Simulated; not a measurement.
# Tb3InOs: a trial structure relaxed, part 2 of 2

The task: take a trial cell of Tb3InOs to zero force and stress.

DFT PBE, scalar-relativistic, plane waves, PAW; 4f electrons in the core of a trivalent norm-conserving potential. Earlier steps stand in the parts before.

## Step 4: Spin check on a coarse mesh

input.yaml reads:

```yaml
crystal:
  lattice:
    - [5.3635475087, 0.0, 0.0]
    - [0.0, 5.3635475087, 0.0]
    - [0.0, 0.0, 5.3635475087]
  atoms:
    - { symbol: Tb, position: [0.0, 0.5, 0.5] }
    - { symbol: Tb, position: [0.5, 0.0, 0.5] }
    - { symbol: Tb, position: [0.5, 0.5, 0.0] }
    - { symbol: In, position: [0.0, 0.0, 0.0] }
    - { symbol: Os, position: [0.5, 0.5, 0.5], spin: 1.0 }
basis:
  ecutwfc: 690
kpoints:
  mp_grid: { grid: [4, 4, 4] }
hamiltonian:
  xc: pbe
  pseudopotentials:
    kind: paw
    paw: { Tb: "pseudopotentials/pbe/nc/lanthanide_3plus/Tb.nc.paw" }
scf:
  occupations: { method: gaussian, width: 0.1 }
  lower_state_search: "off"
output:
  forces: true
  stress: true
  eigenvalues: true
  populations: true
magnetization:
  spin_polarized: true
```

Started as:

```sh
$ dft run input.yaml --threads 1 --pin off --max-ram 2560MiB --backend cpu --events-out ev --progress --plain --runs-dir out
```

The log of the run, cut to the lines that bear on the results:

```text
[...]
SCF converged after 16 iterations
Magnetization: 0.0000 μB (31.0000 up, 31.0000 down)
Absolute magnetization: 0.0001 μB (∫|ρ↑−ρ↓|, with the PAW one-centre terms)
Spin contamination: 0.0000 ħ² per cell (⟨S²⟩ above its minimum at these occupations)
[...]
        0.000000       0.190035       0.000000
        0.000000      -0.000000       0.190035
  P = ⅓ Tr σ = 0.1900 GPa (1.900 kbar)
--- Band table (eV; the first three rows and the last of 20) ---
[...]
--- Löwdin populations: 5 sites ---
  site symbol       q [e]    m [muB]
     0     Tb     10.6965     0.0000
     1     Tb     10.6965     0.0000
     2     Tb     10.6965     0.0000
     3     In     13.6437     0.0000
     4     Os     16.1376     0.0000
  spilling = 0.002084 (of n_electrons = 62.000000)
```

Wall time 30 s (1 thread of Intel Xeon at 2.70GHz, shared host); peak memory 0.66 GiB.

Per atom:

| atom | Löwdin electrons |
| --- | --- |
| Tb1 | 10.70 |
| Tb2 | 10.70 |
| Tb3 | 10.70 |
| In4 | 13.64 |
| Os5 | 16.14 |

The same cell is solved with trial moments on Os. The largest site moment that stays is 0.00 μB and the cell's total 0.00 μB. The workflow keeps spin only above 0.25 μB on a site, so the next run goes without spin.

## Step 5: Full relaxation

The end of the coarse run is made exact in the group found at a tolerance of 0.06 Å and reduced to its primitive cell.

input.yaml reads:

```yaml
crystal:
  lattice:
    - [5.3635475087, 0.0, 0.0]
    - [0.0, 5.3635475087, 0.0]
    - [0.0, 0.0, 5.3635475087]
  atoms:
    - { symbol: Tb, position: [0.0, 0.5, 0.5] }
    - { symbol: Tb, position: [0.5, 0.0, 0.5] }
    - { symbol: Tb, position: [0.5, 0.5, 0.0] }
    - { symbol: In, position: [0.0, 0.0, 0.0] }
    - { symbol: Os, position: [0.5, 0.5, 0.5] }
basis:
  ecutwfc: 690
kpoints:
  mp_grid: { grid: [8, 8, 8] }
hamiltonian:
  xc: pbe
  pseudopotentials:
    kind: paw
    paw: { Tb: "pseudopotentials/pbe/nc/lanthanide_3plus/Tb.nc.paw" }
scf:
  occupations: { method: gaussian, width: 0.1 }
output:
  forces: true
  stress: true
  eigenvalues: true
  write_density: true
  write_potential: true
  elf: true
  volumetric_format: npy
relax:
  adjacent_minimum: "off"
  f_tol: 0.01
  max_steps: 80
  cell: { stress_tol: 0.05 }
```

Started as:

```sh
$ dft run input.yaml --threads 1 --pin off --max-ram 2560MiB --backend cpu --events-out ev --progress --plain --runs-dir out
```

The log of the run:

```text
Warning: RAYON_NUM_THREADS=1 ignored (pool sized by the plan → 1); use --threads N
Tb: read from a norm-conserving record beside PAW files; such a site has no one-centre terms, and under a hybrid no exact exchange with its core (scaled_semilocal), whatever hamiltonian.pseudopotentials.frozen_core_exchange says
[... 10 set-up lines as earlier in the session ...]
Crystal: 5 atoms, lattice volume = 154.297 Å³
Basis set: ecut = 690 eV, 6355 PW (Γ), exchange–correlation on 96×96×96 points (8 copies of the dense FFT grid, shifted against one another)
Bands: 38, of which v1, the nominal top of the filled ones, is band 31 counted from 1 (30 counted from 0)
[... 1 set-up line as earlier in the session ...]
Space group: Pm-3m (ITA 221), of the structure as read, at distance tolerance 5.4e-5 Å
k-points: 35 of 512
[... 9 set-up lines as earlier in the session ...]
SCF iter   1: F=—  HF=-20465.954415 eV  |F-HF|=—  |Δ(HF+E_count)|=         —  Δρ=4.20e-2  dr2=9.75e0  ethr=3.10e-3  ⟨swp⟩=6.7  Hψ=5318  notcnv=0
preconditioner: auto → Kerker (q_TF=auto, 2.344 Å⁻¹)  [metal: Δε(μ)=0.039 eV  Ē_g=8.267 eV  σ=0.100 eV  W_gap=0.21  n_scr=32 (ndim 8)  ℏωp=16.4 eV  f_vac=0.000  D(μ)=5.32/eV (n_scr^D=32)]
SCF iter   2: F=—  HF=-20464.509209 eV  |F-HF|=—  |Δ(HF+E_count)|=    1.45e0  Δρ=2.27e-2  dr2=1.25e0  ethr=3.10e-3  ⟨swp⟩=3.1  Hψ=2351  notcnv=0  defer=19
SCF iter   3: F=—  HF=-20464.218312 eV  |F-HF|=—  |Δ(HF+E_count)|=   2.91e-1  Δρ=1.02e-2  dr2=4.42e-1  ethr=2.02e-3  ⟨swp⟩=2.5  Hψ=2292  notcnv=0  defer=23
SCF iter   4: F=—  HF=-20464.129108 eV  |F-HF|=—  |Δ(HF+E_count)|=   8.92e-2  Δρ=2.92e-3  dr2=1.86e-2  ethr=7.13e-4  ⟨swp⟩=2.9  Hψ=1991  notcnv=0  defer=27
SCF iter   5: F=—  HF=-20464.129528 eV  |F-HF|=—  |Δ(HF+E_count)|=   4.20e-4  Δρ=1.80e-3  dr2=1.11e-2  ethr=3.00e-5  ⟨swp⟩=2.7  Hψ=2412  notcnv=0  defer=25
SCF iter   6: F=—  HF=-20464.128149 eV  |F-HF|=—  |Δ(HF+E_count)|=   1.38e-3  Δρ=5.00e-4  dr2=8.32e-4  ethr=1.79e-5  ⟨swp⟩=2.0  Hψ=1516  notcnv=0  defer=25
SCF iter   7: F=—  HF=-20464.128028 eV  |F-HF|=—  |Δ(HF+E_count)|=   1.21e-4  Δρ=8.51e-5  dr2=2.36e-5  ethr=1.34e-6  ⟨swp⟩=2.0  Hψ=1612  notcnv=0  defer=25
SCF iter   8: F=—  HF=-20464.127952 eV  |F-HF|=—  |Δ(HF+E_count)|=   7.60e-5  Δρ=1.48e-5  dr2=6.97e-7  ethr=3.80e-8  ⟨swp⟩=2.1  Hψ=1771  notcnv=0  defer=25
SCF iter   9: F=-20464.127952 eV  HF=-20464.127952 eV  |F-HF|=5.79e-8  |Δ(HF+E_count)|=   5.57e-8  Δρ=5.10e-6  dr2=7.94e-8  ethr=1.61e-10  ⟨swp⟩=19.5  Hψ=11540  notcnv=0
SCF 1 converged in 9 iterations: F = -20464.127952 eV  dr2 = 7.94e-8
relax step   1: F+E_penalty+E_count = -20464.12795157 eV  Δ(F+E_penalty+E_count) = +0.000e0 eV  max|allowed force component| = 2.026e-28 eV/Å  Δτ_max = 0.0000 Å  P = -0.069 GPa  Ω = 154.297 Å³  (9 SCF iters, dr2 threshold 1.00e-7 eV, accepted)
Crystal: 5 atoms, lattice volume = 154.039 Å³
[... 2 set-up lines as earlier in the session ...]
iter 1 solved again at ethr=1.08e-7 eV; its pass at ethr=3.10e-3 eV (dr2=6.67e-5 eV) is discarded
SCF iter   1: F=—  HF=-20464.128077 eV  |F-HF|=—  |Δ(HF+E_count)|=         —  Δρ=9.48e-5  dr2=5.56e-5  ethr=1.08e-7  ⟨swp⟩=2.5  Hψ=6885  notcnv=0
preconditioner: auto → Kerker (q_TF=auto, 2.344 Å⁻¹)  [metal: Δε(μ)=0.018 eV  Ē_g=7.797 eV  σ=0.100 eV  W_gap=0.10  n_scr=32 (ndim 8)  ℏωp=16.4 eV  f_vac=0.000  D(μ)=2.86/eV (n_scr^D=18)]
SCF iter   2: F=—  HF=-20464.128077 eV  |F-HF|=—  |Δ(HF+E_count)|=   2.47e-8  Δρ=5.11e-5  dr2=7.49e-6  ethr=8.97e-8  ⟨swp⟩=2.0  Hψ=1574  notcnv=0
SCF iter   3: F=—  HF=-20464.127994 eV  |F-HF|=—  |Δ(HF+E_count)|=   8.32e-5  Δρ=2.54e-5  dr2=3.53e-6  ethr=1.21e-8  ⟨swp⟩=2.0  Hψ=1777  notcnv=0
SCF iter   4: F=—  HF=-20464.127993 eV  |F-HF|=—  |Δ(HF+E_count)|=   6.32e-7  Δρ=4.65e-6  dr2=4.29e-8  ethr=5.70e-9  ⟨swp⟩=2.0  Hψ=1634  notcnv=0
SCF iter   5: F=-20464.127993 eV  HF=-20464.127993 eV  |F-HF|=3.90e-9  |Δ(HF+E_count)|=   7.73e-9  Δρ=1.94e-6  dr2=1.09e-8  ethr=1.90e-11  ⟨swp⟩=11.4  Hψ=9238  notcnv=0
SCF 2 converged in 5 iterations: F = -20464.127993 eV  dr2 = 1.09e-8
relax step   2: F+E_penalty+E_count = -20464.12799309 eV  Δ(F+E_penalty+E_count) = -4.152e-5 eV  max|allowed force component| = 5.312e-30 eV/Å  Δτ_max = 0.0000 Å  P = +0.029 GPa  Ω = 154.039 Å³  energy of the carried Pulay correction = +9.218e-6 eV  (5 SCF iters, dr2 threshold 1.18e-8 eV, accepted)
[... 1 set-up line as earlier in the session ...]
iter 1 solved again at ethr=2.75e-7 eV; its pass at ethr=3.10e-3 eV (dr2=1.70e-4 eV) is discarded
SCF iter   1: F=—  HF=-20464.128066 eV  |F-HF|=—  |Δ(HF+E_count)|=         —  Δρ=2.50e-6  dr2=1.29e-8  ethr=2.75e-7  ⟨swp⟩=4.2  Hψ=9335  notcnv=0
eigensolver tolerance schedule: the retry pair's looser diagonalisation over-reported the residual by 13202.21 of it (diagonalisation noise at an unbounded share of the residual, at the tolerance the schedule requests for it); recorded, not acted on — ethr = c·dr2/N_el stays at c = 1.0e-1
preconditioner: auto → Kerker (q_TF=auto, 2.344 Å⁻¹)  [metal: Δε(μ)=0.018 eV  Ē_g=7.798 eV  σ=0.100 eV  W_gap=0.10  n_scr=32 (ndim 8)  ℏωp=16.4 eV  f_vac=0.000  D(μ)=2.86/eV (n_scr^D=18)]
SCF iter   2: F=—  HF=-20464.127984 eV  |F-HF|=—  |Δ(HF+E_count)|=   8.18e-5  Δρ=1.50e-6  dr2=4.76e-9  ethr=2.08e-11  ⟨swp⟩=4.4  Hψ=3743  notcnv=0
SCF iter   3: F=—  HF=-20464.127984 eV  |F-HF|=—  |Δ(HF+E_count)|=  1.06e-10  Δρ=8.88e-7  dr2=2.30e-9  ethr=7.67e-12  ⟨swp⟩=1.2  Hψ=1340  notcnv=0
SCF iter   4: F=—  HF=-20464.127984 eV  |F-HF|=—  |Δ(HF+E_count)|=  6.55e-11  Δρ=4.57e-7  dr2=2.26e-10  ethr=3.70e-12  ⟨swp⟩=2.3  Hψ=1782  notcnv=0
SCF iter   5: F=—  HF=-20464.127984 eV  |F-HF|=—  |Δ(HF+E_count)|=  6.18e-11  Δρ=2.38e-7  dr2=7.52e-11  ethr=1.00e-12  ⟨swp⟩=2.0  Hψ=1656  notcnv=0
SCF iter   6: F=-20464.127984 eV  HF=-20464.127984 eV  |F-HF|=0.00e0  |Δ(HF+E_count)|=  1.46e-11  Δρ=3.33e-8  dr2=1.74e-12  ethr=1.00e-12  ⟨swp⟩=10.1  Hψ=7276  notcnv=0
SCF 3 converged in 6 iterations: F = -20464.127984 eV  dr2 = 1.74e-12
relax step   3: F+E_penalty+E_count = -20464.12798439 eV  Δ(F+E_penalty+E_count) = +8.697e-6 eV  max|allowed force component| = 1.026e-29 eV/Å  Δτ_max = 0.0000 Å  P = +0.028 GPa  Ω = 154.039 Å³  stress off target by 2.83e-2 GPa  SCF on the basis re-selected at this cell (its energy is not comparable with the rows above)  (6 SCF iters)
basis re-selected at this cell: Δ(F+E_penalty+E_count) = +8.697e-6 eV, ΔP = -0.000 GPa vs the last step (what re-selecting the basis moved, of the pressure what is left beyond the Pulay correction that the steps carried, after the strain that the cell walked since its last selection, with what the two solves' SCF thresholds leave and, on support functions, any second-order correction that the steps lacked; it is no measure of the basis error at this ecutwfc). This SCF's stress stands 2.83e-2 GPa from its target on what of the cell is left free (relax.cell.stress_tol is 5.00e-2 GPa) and its largest allowed force component is 1.03e-29 eV/Å (relax.f_tol is 1.00e-2 eV/Å): within both
SCF converged after 6 iterations
Free energy (F): -20464.127984 eV
Harris-Foulkes:  -20464.127984 eV  (|F-HF|=0.00e0)
Internal energy: -20464.113706 eV  (E = F + TS)
E sigma→0 (E₀):  -20464.120845 eV
Entropy (-TS):   -0.014279 eV (-2.856 meV/atom)
Fermi energy:    10.102554 eV
--- Per-component energies (eV) ---
  E_band       = -683.514730
  E_kinetic    = 1649.982415
  E_local      = -5135.081539  (includes V_loc(G=0)·N_el)
  E_nonlocal   = 461.890540
  E_hartree    = 1913.217079
  E_xc         = -1361.333597
  E_vxc        = -974.227993  (∫ρ·V_xc dr)
  E_paw        = -13166.434464  (= ΣΔE_a)
  E_vpaw       = -512.512295  (= ΣTr[D̂ρ^β])
  E_aug_tail   = -0.000061  (compensation charges beyond the density's cutoff)
  E_ewald      = -4826.354078
  E_smearing   = -0.014279  (= −TS)
  E_closure    = -0.000000  (closes the sum)
  Σ components = -20464.127984   (vs F -20464.127984, Δ=0.00e0)
--- Forces (eV/Å), atoms counted from 1 ---
  atom   1  Tb    -0.00000000     0.00000000    -0.00000000
  atom   2  Tb    -0.00000000     0.00000000     0.00000000
  atom   3  Tb     0.00000000    -0.00000000     0.00000000
  atom   4  In    -0.00000000    -0.00000000    -0.00000000
  atom   5  Os     0.00000000    -0.00000000     0.00000000
  max |Σ_I F_I| component: 6.57e-30 eV/Å
--- Stress (GPa, compression-positive) ---
        0.028344      -0.000000       0.000000
       -0.000000       0.028344      -0.000000
        0.000000      -0.000000       0.028344
  P = ⅓ Tr σ = 0.0283 GPa (0.283 kbar)
--- Band table (eV; the first three rows and the last of 35) ---
  k-point 0: bands = ["-74.7337", "-35.9031", "-35.8763", "-35.8763", "-34.3271", "-34.3271", "-34.3271", "-12.7581", "-12.7581", "-12.7581", "-12.6365", "-12.6365", "-12.6365", "-12.4733", "-12.4733", "-12.4733", "-4.0172", "-4.0172", "-4.0172", "-4.0141", "-4.0141", "3.8466", "5.9570", "6.8841", "6.8841", "6.8841", "7.1323", "7.1323", "9.6428", "9.6428", "10.4809", "10.4809", "10.4809", "12.0902", "12.3610", "12.3610", "12.3610", "14.2334"]
  k-point 1: bands = ["-74.7337", "-35.9047", "-35.8813", "-35.8763", "-34.3271", "-34.3271", "-34.3187", "-12.7558", "-12.7530", "-12.7530", "-12.6386", "-12.6386", "-12.6372", "-12.4975", "-12.4772", "-12.4772", "-4.0172", "-4.0168", "-4.0168", "-4.0138", "-4.0134", "3.9503", "5.9943", "6.8937", "6.9578", "6.9578", "7.1403", "7.2661", "9.2613", "9.7450", "10.4125", "10.4125", "10.6463", "12.2511", "12.3134", "12.3237", "12.3237", "13.9723"]
  k-point 2: bands = ["-74.7336", "-35.9117", "-35.8897", "-35.8763", "-34.3271", "-34.3271", "-34.2985", "-12.7472", "-12.7390", "-12.7390", "-12.6452", "-12.6452", "-12.6386", "-12.5587", "-12.4871", "-12.4871", "-4.0171", "-4.0159", "-4.0159", "-4.0129", "-4.0117", "4.2389", "5.9635", "6.9173", "7.1506", "7.1506", "7.1591", "7.7624", "8.6538", "10.0399", "10.3058", "10.3058", "10.9819", "11.9079", "11.9079", "12.0873", "12.1980", "13.8830"]
  k-point 34: bands = ["-74.7336", "-35.9284", "-35.9284", "-35.9284", "-34.2706", "-34.2706", "-34.2706", "-12.9201", "-12.7847", "-12.7847", "-12.7847", "-12.5757", "-12.5757", "-12.5451", "-12.5451", "-12.5451", "-4.0189", "-4.0189", "-4.0189", "-4.0072", "-4.0072", "5.2858", "8.1964", "8.1964", "8.1964", "8.3453", "8.3453", "8.3453", "8.9665", "9.5740", "9.5740", "10.1556", "10.1556", "10.1556", "11.5328", "11.5328", "11.5328", "12.2526"]
--- Relaxed structure (2 steps of the walk, 2 accepted, 1 SCFs on fresh bases) ---
  F+E_penalty+E_count = -20464.12798439 eV   max|allowed force component| = 1.026e-29 eV/Å   (the final SCF, on the basis selected at the relaxed cell)
  cell:  # Å, volume = 154.0387 Å³
    - [5.360557114521177, -8.024708101613482e-36, -4.0123540508067415e-35]
    - [-8.024708101613482e-36, 5.360557114521177, -4.012354050806741e-36]
    - [-8.024708101613482e-36, -4.012354050806741e-36, 5.360557114521177]
  atoms:
    - { symbol: Tb, position: [-1.346541124085733e-36, 0.5, 0.5] }
    - { symbol: Tb, position: [0.5, -8.453285945649328e-36, 0.5] }
    - { symbol: Tb, position: [0.5, 0.5, -3.366352810214333e-36] }
    - { symbol: In, position: [1.4961568045397037e-37, -2.4686587274905112e-36, 7.48078402269852e-37] }
    - { symbol: Os, position: [0.5, 0.5, 0.5] }
```

It took 92 s on 1 thread of Intel Xeon at 2.70GHz, shared host; peak memory 0.7 GiB.

The steps of the relaxation:

| step | E - E(step 1) (eV/cell) | largest force component (eV/Å) | pressure (GPa) | volume (Å³) |
| --- | --- | --- | --- | --- |
| 1 | 0.0000 | 0.0000 | -0.07 | 154.30 |
| 2 | 0.0000 | 0.0000 | 0.03 | 154.04 |
| 3 | 0.0000 | 0.0000 | 0.03 | 154.04 |

Step 1 is the start. Step 3 repeats the geometry before it on a plane-wave basis chosen anew for that cell, so its energy need not be comparable with the rows above.

|  | before | after | change |
| --- | --- | --- | --- |
| a (Å) | 5.364 | 5.361 | -0.1 % |
| b (Å) | 5.364 | 5.361 | -0.1 % |
| c (Å) | 5.364 | 5.361 | -0.1 % |
| volume (Å³/atom) | 30.86 | 30.81 | -0.2 % |
| shortest distance (Å) | 2.682 | 2.680 | -0.1 % |
| space group (0.01 Å) | Pm-3m | Pm-3m | same |

The run keeps the 48 symmetry operations of the start, so it could not have lowered the symmetry.

Density in a lattice plane of the grid's cell (edges 5.36 and 5.36 Å, at 0.500 of the third edge), which holds Tb and Os.

Values in e/Å³, 12 rows by 12 columns:
```
0.05 0.05 0.05 0.10 0.58 2.41 2.56 2.41 0.58 0.10 0.05 0.05
0.05 0.05 0.06 0.09 0.22 0.72 1.15 0.72 0.22 0.09 0.06 0.05
0.12 0.10 0.09 0.12 0.20 0.35 0.45 0.35 0.20 0.12 0.09 0.10
0.98 0.58 0.22 0.20 0.35 0.82 1.32 0.82 0.35 0.20 0.22 0.58
2.59 2.41 0.72 0.35 0.82 3.81 6.27 3.81 0.82 0.35 0.72 2.41
0.70 2.56 1.15 0.45 1.32 6.27 7.95 6.27 1.32 0.45 1.15 2.56
2.59 2.41 0.72 0.35 0.82 3.81 6.27 3.81 0.82 0.35 0.72 2.41
0.98 0.58 0.22 0.20 0.35 0.82 1.32 0.82 0.35 0.20 0.22 0.58
0.12 0.10 0.09 0.12 0.20 0.35 0.45 0.35 0.20 0.12 0.09 0.10
0.05 0.05 0.06 0.09 0.22 0.72 1.15 0.72 0.22 0.09 0.06 0.05
0.05 0.05 0.05 0.10 0.58 2.41 2.56 2.41 0.58 0.10 0.05 0.05
0.04 0.05 0.05 0.12 0.98 2.59 0.70 2.59 0.98 0.12 0.05 0.05
```
Columns run along the first of these edges and rows up along the second, over one cell in 12 and 12 even steps from the bottom left corner. Atoms in the plane (fractional): Tb at (1.00, 0.50), Tb at (0.50, 1.00), Os at (0.50, 0.50).

ELF in the same plane.

Ten even steps from ' ' (0.01) to '@' (0.86):
```
------::..    --%%@@@@++--++@@@@%%--    ..::----
----::::....  ..++%%@@@@@@@@@@%%++..  ....::::--
....::::::........==##%%%%%%##==........::::::..
    ......::::::..::----==----::..::::::......  
..      ..::--==------------------==--::..      
++==::....::==++==================++==::....::==
@@@@##==::::--====--==******==--====--::::==##@@
@@@@@@%%==::--====++**##%%##**++====--::==%%@@@@
--++@@@@**----==++######**######++==----**@@@@++
  ::%%@@##----==++####++==++####++==----##@@%%::
--++@@@@**----==++######**######++==----**@@@@++
@@@@@@%%==::--====++**##%%##**++====--::==%%@@@@
@@@@##==::::--====--==******==--====--::::==##@@
++==::....::==++==================++==::....::==
..      ..::--==------------------==--::..      
    ......::::::..::----==----::..::::::......  
....::::::........==##%%%%%%##==........::::::..
----::::....  ..++%%@@@@@@@@@@%%++..  ....::::--
------::..    --%%@@@@++--++@@@@%%--    ..::----
------::..  ..==@@@@%%::  ::%%@@@@==..  ..::----
```
Columns run along the first of these edges and rows up along the second, over one cell in 24 and 20 even steps from the bottom left corner. Atoms in the plane (fractional): Tb at (1.00, 0.50), Tb at (0.50, 1.00), Os at (0.50, 0.50).

Both are smooth fields of the valence electrons: close to the nuclei they are not physical.

Outside the cores ELF peaks at 0.45 beside Os, off the lines to its neighbours, 1.7 Å from Os.

## Step 6: Changing settings: dispersion d3bj, hubbard.sites [{species: Os, l: d, u_eff: 6.0}], hubbard.double_counting fll, ecutwfc left out

input.yaml reads:

```yaml
crystal:
  lattice:
    - [5.3605571145, 0.0, 0.0]
    - [0.0, 5.3605571145, 0.0]
    - [0.0, 0.0, 5.3605571145]
  atoms:
    - { symbol: Tb, position: [0.0, 0.5, 0.5] }
    - { symbol: Tb, position: [0.5, 0.0, 0.5] }
    - { symbol: Tb, position: [0.5, 0.5, 0.0] }
    - { symbol: In, position: [0.0, 0.0, 0.0] }
    - { symbol: Os, position: [0.5, 0.5, 0.5] }
kpoints:
  mp_grid: { grid: [8, 8, 8] }
hamiltonian:
  xc: pbe
  pseudopotentials:
    kind: paw
    paw: { Tb: "pseudopotentials/pbe/nc/lanthanide_3plus/Tb.nc.paw" }
  dispersion: d3bj
  hubbard: { sites: [{ species: Os, l: d, u_eff: 6.0 }], double_counting: fll }
scf:
  occupations: { method: gaussian, width: 0.1 }
output:
  forces: true
  eigenvalues: true
  stress: true
```

Started as:

```sh
$ dft run input.yaml --threads 1 --pin off --max-ram 2560MiB --backend cpu --events-out ev --progress --plain --runs-dir out
```

The log of the run, cut to the lines that bear on the results:

```text
Warning: RAYON_NUM_THREADS=1 ignored (pool sized by the plan → 1); use --threads N
Tb: read from a norm-conserving record beside PAW files; such a site has no one-centre terms, and under a hybrid no exact exchange with its core (scaled_semilocal), whatever hamiltonian.pseudopotentials.frozen_core_exchange says
[...]
  atom   2  Tb    -0.00000000    -0.00000000     0.00000000
  atom   3  Tb     0.00000000    -0.00000000     0.00000000
  atom   4  In    -0.00000000    -0.00000000    -0.00000000
  atom   5  Os     0.00000000    -0.00000000     0.00000000
[...]
--- Stress (GPa, compression-positive) ---
       -1.365247       0.000000      -0.000000
        0.000000      -1.365247       0.000000
        0.000000      -0.000000      -1.365247
  P = ⅓ Tr σ = -1.3652 GPa (-13.652 kbar)
--- Band table (eV; the first three rows and the last of 35) ---
[...]
Occupation matrices written to <dir>
```

Run time: 46 s. Hardware: 1 thread of Intel Xeon at 2.70GHz, shared host; peak memory 1 GiB.

| run | ending | energy change | pressure (GPa) | gap (eV) | force (eV/Å) | cycles | time |
| --- | --- | --- | --- | --- | --- | --- | --- |
| step 5 | converged | 0 | 0.0 | 0.00 | 0.00 | - | 92 s |
| variant | converged | +781.8 meV/atom (Hubbard term changed: no physical gain or loss) (dispersion and other settings together) | -1.4 | 0.00 | 0.00 | 10 | 46 s |

Changing the dispersion term, Hubbard U, double counting of the Hubbard term and cutoff moves the energy by +781.8 meV/atom, and the pressure goes from 0.0 to -1.4 GPa. The U term adds an energy of its own, so the shift says nothing about which run is better.

## Step 7: Outcome

What follows sums up all 2 parts. Changes of volume or cell count from the first structure of part 1.

| quantity | value |
| --- | --- |
| symmetry at the end (tolerance 0.05 Å) | space group Pm-3m (No. 221) |
| conventional cell | a = 5.361 Å, b = 5.361 Å, c = 5.361 Å, α = 90.00°, β = 90.00°, γ = 90.00° |
| volume | 30.81 Å³/atom |
| energy over the elements | -0.08 eV/atom |
| gap on the mesh | none (metal) |

**Reading.** The space group Pm-3m (No. 221) is kept, and the volume per atom grows by 21.2 % from the first guess. It lies below the elements, which doesn't yet make it stable: competing phases were not computed in this session. No finished test with a distortion of lower symmetry is shown, so the end may be a saddle point. Spin-orbit coupling is left out for Os, Tb. The lanthanide's 4f electrons sit in the core of its potential, so it is trivalent by construction and shows no f bands or moments. Other magnetic orders were not searched.
